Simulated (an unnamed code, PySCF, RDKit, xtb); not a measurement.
# NaInHClO: from the formula to a structure, part 2 of 2

Task: start from the formula NaInHClO, draw up candidate structures, narrow them down in stages, and characterise the one that lies lowest at 298.15 K.

xtb, the unnamed code and PySCF; isolated molecules.

## Step 12: Density, orbitals and dipole (PBE0/def2-TZVPD)

Contents of input.yaml:

```yaml
crystal:
  periodic: [false, false, false]
  atoms:
    - {symbol: Cl, position_ang: [-0.656030, -0.765978, 1.498261]}
    - {symbol: In, position_ang: [-1.525236, 1.183632, -0.130685]}
    - {symbol: Na, position_ang: [0.936112, -1.165198, -0.391480]}
    - {symbol: O, position_ang: [0.059455, 0.418115, -1.445922]}
    - {symbol: H, position_ang: [0.114390, 0.902080, -2.275884]}
basis:
  gaussian: {orbitals: def2-TZVPD}
output: {forces: true, orbitals: {seedname: orbitals}}
total_charge: 0
hamiltonian: {xc: pbe0}
```

On the command line:

```bash
$ dft run input.yaml --threads 1 --pin off --max-ram 2610MiB --events-out events.jsonl --progress --plain --runs-dir runs
```

What it wrote (excerpt; [...] marks lines left out):

```text
Warning: RAYON_NUM_THREADS=1 ignored (pool sized by the plan → 1); use --threads N
Functional definition: PBE0
  name "PBE0"
[...]
1386 factors; their error is unknown
[...]
mean field -24172.87991699 eV, -888.3369519830 hartree, gradient 5.3e-5 eV, S^2 0.000000; 0 other end points of the search recorded, 0 dependent functions left out
[...]
reference -24172.87996129 eV, -888.3369536109 hartree; 29, 29 occupied and 157, 157 virtual orbitals, 1386 factors
Total energy: -24172.87996129 eV, -888.3369536109 hartree
Atom 0 at    -0.656030    -0.765978     1.498261 Å, force    -0.054013     0.014640     0.062423 eV/Å
Atom 1 at    -1.525236     1.183632    -0.130685 Å, force     0.059916    -0.052176    -0.014033 eV/Å
Atom 2 at     0.936112    -1.165198    -0.391480 Å, force     0.063356    -0.068170     0.005135 eV/Å
Atom 3 at     0.059455     0.418115    -1.445922 Å, force    -0.062626     0.217565    -0.235821 eV/Å
Atom 4 at     0.114390     0.902080    -2.275884 Å, force    -0.006633    -0.111859     0.182295 eV/Å
Dipole moment:     0.813062    -0.370058    -0.709700 e Å
```

Run time: 10 s. Hardware: 1 thread of Arm Neoverse V2, shared host; peak memory 0.5 GiB.

## Step 13: Frequencies after a tight-binding relaxation (GFN2-xTB)

Contents of start.xyz:

```xyz
5
c497
Cl    -0.656030    -0.765978     1.498261
In    -1.525236     1.183632    -0.130685
Na     0.936112    -1.165198    -0.391480
O      0.059455     0.418115    -1.445922
H      0.114390     0.902080    -2.275884
```

On the command line:

```bash
$ xtb start.xyz --gfn 2 --ohess tight
```

What it wrote (excerpt; [...] marks lines left out):

```text
* xtb version 6.7.1
[...]
          :  # basis functions                  29          :
[...]
          :  # electrons                        18          :
[...]
          :  Hamiltonian                  GFN2-xTB          :
[...]
          :  net charge                          0          :
          :  unpaired electrons                  0          :
[...]
   *** convergence criteria satisfied after 12 iterations ***
[...]
   *** GEOMETRY OPTIMIZATION CONVERGED AFTER 8 ITERATIONS ***
[...]
   *** convergence criteria satisfied after 3 iterations ***
[...]
         ::                     SUMMARY                     ::
         :::::::::::::::::::::::::::::::::::::::::::::::::::::
         :: total energy             -10.747164771257 Eh    ::
         :: gradient norm              0.000127804934 Eh/a0 ::
         :: HOMO-LUMO gap              3.053024123312 eV    ::
         ::.................................................::
         :: SCC energy               -10.771504583838 Eh    ::
         :: -> isotropic ES            0.117241073214 Eh    ::
         :: -> anisotropic ES         -0.000449140132 Eh    ::
         :: -> anisotropic XC         -0.000109382605 Eh    ::
         :: -> dispersion             -0.002787403449 Eh    ::
         :: repulsion energy           0.024339812580 Eh    ::
         :: add. restraining           0.000000000000 Eh    ::
         :: total charge              -0.000000000000 e     ::
         :::::::::::::::::::::::::::::::::::::::::::::::::::::
[...]
         9        2.0000           -0.3635563              -9.8929 (HOMO)
        10                         -0.2513597              -6.8398 (LUMO)
[...]
     #   Z          covCN         q      C6AA      α(0)
     1  17          1.437    -0.527   116.764    16.532
     2  49          2.199     0.247   328.510    38.302
     3  11          2.114     0.752    67.545    26.597
     4   8          2.143    -0.729    28.396     7.197
     5   1          0.813     0.257     0.865     1.460
[...]
          | TOTAL ENERGY              -10.747164771257 Eh   |
          | TOTAL ENTHALPY            -10.726214141965 Eh   |
          | TOTAL FREE ENERGY         -10.766501846271 Eh   |
          | GRADIENT NORM               0.000127804806 Eh/α |
[...]
```

## Step 14: Electronic excitations (TD-CAM-B3LYP/def2-SVPD)

An in-house driver calls PySCF's response routines at TD-CAM-B3LYP/def2-SVPD; it has no typed input.

What it wrote:

```text
coarse grid: 28168 points
cycle   1  E = -887.6605632561  dE = -2.077e+01  |g| = 1.741e+00  |ddm| = 1.334e+01
cycle   2  E = -887.6786302884  dE = -1.807e-02  |g| = 1.823e+00  |ddm| = 7.074e+00
cycle   3  E = -888.2886745140  dE = -6.100e-01  |g| = 4.999e-01  |ddm| = 2.376e+00
cycle   4  E = -888.3350795543  dE = -4.641e-02  |g| = 7.414e-02  |ddm| = 4.374e-01
cycle   5  E = -888.3364162545  dE = -1.337e-03  |g| = 1.051e-02  |ddm| = 1.598e-01
cycle   6  E = -888.3364639153  dE = -4.766e-05  |g| = 3.609e-03  |ddm| = 2.588e-02
cycle   7  E = -888.3364707620  dE = -6.847e-06  |g| = 9.961e-04  |ddm| = 1.008e-02
final grid: 53688 points
cycle   8  E = -888.3365348812  dE = -5.031e-07  |g| = 7.570e-04  |ddm| = 3.514e-03
cycle   9  E = -888.3365349159  dE = -3.469e-08  |g| = 8.094e-04  |ddm| = 1.739e-03
cycle  10  E = -888.3365350537  dE = -1.379e-07  |g| = 1.584e-04  |ddm| = 8.289e-04
cycle  11  E = -888.3365350598  dE = -6.118e-09  |g| = 4.541e-05  |ddm| = 1.760e-04
cycle  12  E = -888.3365350610  dE = -1.188e-09  |g| = 8.249e-06  |ddm| = 1.494e-04
cycle  13  E = -888.3365350611  dE = -3.411e-11  |g| = 1.283e-06  |ddm| = 2.141e-05
converged SCF energy = -888.3365350611

Static polarisability (au): isotropic 77.651, principal 63.270 78.580 91.105

Singlet excitations
state   eV       nm        f      main configurations
  1   4.5118    274.8   0.15320   H->L+1 0.95
  2   4.6213    268.3   0.11992   H->L 0.94
  3   5.1643    240.1   0.31027   H->L+2 0.82
  4   5.8638    211.4   0.32797   H->L+4 0.42, H->L+5 0.31, H->L+6 0.10
  5   5.8959    210.3   0.00026   H-1->L 0.81
  6   5.9626    207.9   0.00421   H->L+3 0.94
  7   6.1509    201.6   0.02018   H->L+6 0.31, H->L+4 0.28, H->L+5 0.23
  8   6.2206    199.3   0.01805   H-1->L+1 0.49, H->L+5 0.16

Triplet excitations (Tamm-Dancoff, eV): 3.1944 4.1351 4.4192
```

The roots found:

```
excited state  energy (eV)  strength
            1        4.512    0.1532
            2        4.621    0.1199
            3        5.164    0.3103
            4        5.864    0.3280
            5        5.896    0.0003
            6        5.963    0.0042
            7        6.151    0.0202
            8        6.221    0.0181
```

## Step 15: The cation at the same geometry (PBE0/def2-TZVPD)

Changes to input.yaml since step 12:

```diff
@@ -10,4 +10,4 @@
   gaussian: {orbitals: def2-TZVPD}
-output: {forces: true, orbitals: {seedname: orbitals}}
-total_charge: 0
+total_charge: 1
+magnetization: {spin_polarized: true, initial_magnetization: 1}
 hamiltonian: {xc: pbe0}
```

On the command line:

```bash
$ dft run input.yaml --threads 1 --pin off --max-ram 2610MiB --events-out events.jsonl --progress --plain --runs-dir runs
```

What it wrote:

```text
Warning: RAYON_NUM_THREADS=1 ignored (pool sized by the plan → 1); use --threads N
[... 2 set-up lines as earlier in the session ...]
  parameter a = 0.25
  parameter kappa = 0.804
  parameter beta = 0.06672455060314922
  exchange = (1 - a)*pbe_x(kappa = kappa, mu = beta*pi^2/3) + a*exact_x
  correlation = pbe_c(beta = beta)
1386 factors; their error is unknown
mean field evaluation 1: about -24144.4983 eV, gradient 7.4e1 eV
mean field evaluation 2: about -23962.0365 eV, gradient 1.6e2 eV
mean field evaluation 4: about -24162.9740 eV, gradient 2.1e1 eV
mean field evaluation 8: about -24164.9242 eV, gradient 2.4e-1 eV
mean field evaluation 16: about -24165.0257 eV, gradient 1.9e-3 eV
mean field -24165.02572144 eV, -888.0483156200 hartree, gradient 2.2e-5 eV, S^2 0.757109; 0 other end points of the search recorded, 0 dependent functions left out
reference -24165.02576579 eV, -888.0483172498 hartree; 29, 28 occupied and 157, 158 virtual orbitals, 1386 factors
Total energy: -24165.02576579 eV, -888.0483172498 hartree
```

It took 15 s on 1 thread of Arm Neoverse V2, shared host; peak memory 0.61 GiB.

Difference from the parent: 7.85 eV.

## Step 16: The anion at the same geometry (PBE0/def2-TZVPD)

Changes to input.yaml since step 15:

```diff
@@ -9,5 +9,11 @@
 basis:
-  gaussian: {orbitals: def2-TZVPD}
-total_charge: 1
-magnetization: {spin_polarized: true, initial_magnetization: 1}
-hamiltonian: {xc: pbe0}
+  gaussian:
+    orbitals: def2-TZVPD
+total_charge: -1
+magnetization:
+  spin_polarized: true
+  initial_magnetization: 1
+hamiltonian:
+  xc: pbe0
+scf:
+  lower_state_search: off
```

On the command line:

```bash
$ dft run input.yaml --threads 1 --pin off --max-ram 2610MiB --events-out events.jsonl --progress --plain --runs-dir runs
```

What it wrote (excerpt; [...] marks lines left out):

```text
Warning: RAYON_NUM_THREADS=1 ignored (pool sized by the plan → 1); use --threads N
[... 2 set-up lines as earlier in the session ...]
[...]
1386 factors; their error is unknown
[...]
mean field -24173.15678905 eV, -888.3471268434 hartree, gradient 8.8e-6 eV, S^2 0.750063; 0 other end points of the search recorded, 0 dependent functions left out
reference -24173.15683734 eV, -888.3471286181 hartree; 30, 29 occupied and 156, 157 virtual orbitals, 1386 factors
Total energy: -24173.15683734 eV, -888.3471286181 hartree
Checks for a lower state left out: stability, starts, cluster_reference, orbital_swaps, neighbouring_geometries, increment
```

Run time: 9.9 s. Hardware: 1 thread of Arm Neoverse V2, shared host; peak memory 0.53 GiB.

Parent less the species with the added electron: 0.28 eV.

## Step 17: The triplet at the same geometry (PBE0/def2-TZVPD)

Changes to input.yaml since step 16:

```diff
@@ -11,9 +11,6 @@
     orbitals: def2-TZVPD
-total_charge: -1
+hamiltonian:
+  xc: {name: PBE0}
 magnetization:
   spin_polarized: true
-  initial_magnetization: 1
-hamiltonian:
-  xc: pbe0
-scf:
-  lower_state_search: off
+  initial_magnetization: 2
```

On the command line:

```bash
$ dft run input.yaml --threads 1 --pin off --max-ram 2610MiB --events-out events.jsonl --progress --plain --runs-dir runs
```

What it wrote (excerpt; [...] marks lines left out):

```text
Warning: RAYON_NUM_THREADS=1 ignored (pool sized by the plan → 1); use --threads N
[... 7 set-up lines as earlier in the session ...]
1386 factors; their error is unknown
mean field evaluation 1: about -24161.5212 eV, gradient 4.7e1 eV
mean field evaluation 2: about -24075.2489 eV, gradient 1.2e2 eV
mean field evaluation 4: about -24169.0806 eV, gradient 1.1e1 eV
mean field evaluation 8: about -24169.6697 eV, gradient 1.3e-1 eV
mean field evaluation 16: about -24169.7704 eV, gradient 2.1e-3 eV
mean field evaluation 32: about -24168.9160 eV, gradient 3.8e-3 eV
mean field -24169.77036474 eV, -888.2226780454 hartree, gradient 5.0e-5 eV, S^2 2.003443; 4 other end points of the search recorded, 0 dependent functions left out
reference -24169.77041611 eV, -888.2226799331 hartree; 30, 28 occupied and 156, 158 virtual orbitals, 1386 factors
Total energy: -24169.77041611 eV, -888.2226799331 hartree
```

Wall time 39 s (1 thread of Arm Neoverse V2, shared host); peak memory 0.68 GiB.

It lies 3.11 eV above the singlet.

## Step 18: Stability of the closed-shell solution (PBE0/def2-SVP)

Contents of input.py:

```python
from pyscf import gto, dft

mol = gto.Mole()
mol.atom = '''
Cl  -0.656030  -0.765978   1.498261
In  -1.525236   1.183632  -0.130685
Na   0.936112  -1.165198  -0.391480
O    0.059455   0.418115  -1.445922
H    0.114390   0.902080  -2.275884
'''
mol.max_memory = 1860
mol.basis = 'def2-svp'
mol.verbose = 3
mol.ecp = {'In': 'def2-svp'}
mol.build()

mf = dft.RKS(mol)
mf.xc = 'pbe0'
mf = mf.density_fit(auxbasis='def2-universal-jkfit')
mf.max_cycle = 100
mf.grids.level = 3
mf.kernel()
if not mf.converged:
    mf = mf.newton().run(mf.mo_coeff, mf.mo_occ)

energy = mf.e_tot
print('Final energy', energy)
mo_i, mo_e, stable_i, stable_e = mf.stability(internal=True, external=True, return_status=True)
print('stable: internal', stable_i, 'external', stable_e)
```

On the command line:

```bash
$ OMP_NUM_THREADS=1 python input.py
```

What it wrote:

```text
converged SCF energy = -888.021027748187
Final energy -888.0210277481872
<class 'pyscf.df.df_jk.DFRKS'> wavefunction is stable in the internal stability analysis
<class 'pyscf.df.df_jk.DFRKS'> wavefunction is stable in the real -> complex stability analysis
<class 'pyscf.df.df_jk.DFRKS'> wavefunction is stable in the RHF/RKS -> UHF/UKS stability analysis
stable: internal True external True
```

## Step 19: Results

What follows sums up all 2 parts.

| quantity | value |
| --- | --- |
| lowest structure found | [OH]1[Na][Cl][In]1 ‡, singlet, Cs |
| next finalist | [Na][OH][In][Cl] ‡, singlet, 19.5 kcal/mol higher in G |
| share at equilibrium, among the finalists | 100.0 % |
| funnel | 11 starts, 7 minima at GFN2-xTB, 7 screening runs, 3 relaxed, 3 ranked |
| harmonic wavenumbers, lowest and highest (PBE0-D3(BJ)/def2-SVP) | 92 and 3915 cm⁻¹ |
| rotational constants, same geometry | 0.1192, 0.05681, 0.03848 cm⁻¹ |
| dipole moment (PBE0/def2-TZVPD) | 5.48 D |
| HOMO energy (PBE0/def2-TZVPD) | -5.92 eV |
| LUMO energy (PBE0/def2-TZVPD) | -0.98 eV |
| HOMO–LUMO gap (PBE0/def2-TZVPD) | 4.94 eV |
| lowest excitation (TD-CAM-B3LYP/def2-SVPD) | 4.51 eV (f = 0.153) |
| strongest of the states computed, same level | 5.86 eV (f = 0.328) |
| lowest triplet excitation, same level, Tamm-Dancoff | 3.19 eV |
| vertical ionisation energy | 7.85 eV |
| vertical electron affinity | 0.28 eV |
| vertical triplet less singlet | +3.11 eV |

In words: The search ends on `[OH]1[Na][Cl][In]1` ‡. The next finalist is drawn with the same bonds, or is the same ion pair with the metal elsewhere. GFN2-xTB, HF/STO-3G, r2SCAN-D4/def2-SVP, PBE0-D3(BJ)/def2-SVP, HF/def2-TZVP and MP2/def2-TZVP already put its bonding pattern lowest among the structures in one piece. Spin-orbit coupling, which matters for elements this heavy, is left out. Lowest found is not proven lowest: the search is finite, and each finalist counts with one conformer. Bonds to the alkali or alkaline-earth atom are largely ionic, and its place along soft bends is ill-defined.

‡ marks the bonded skeleton alone, with all bonds drawn single: no Lewis structure was assigned that passes a check against the bond lengths.
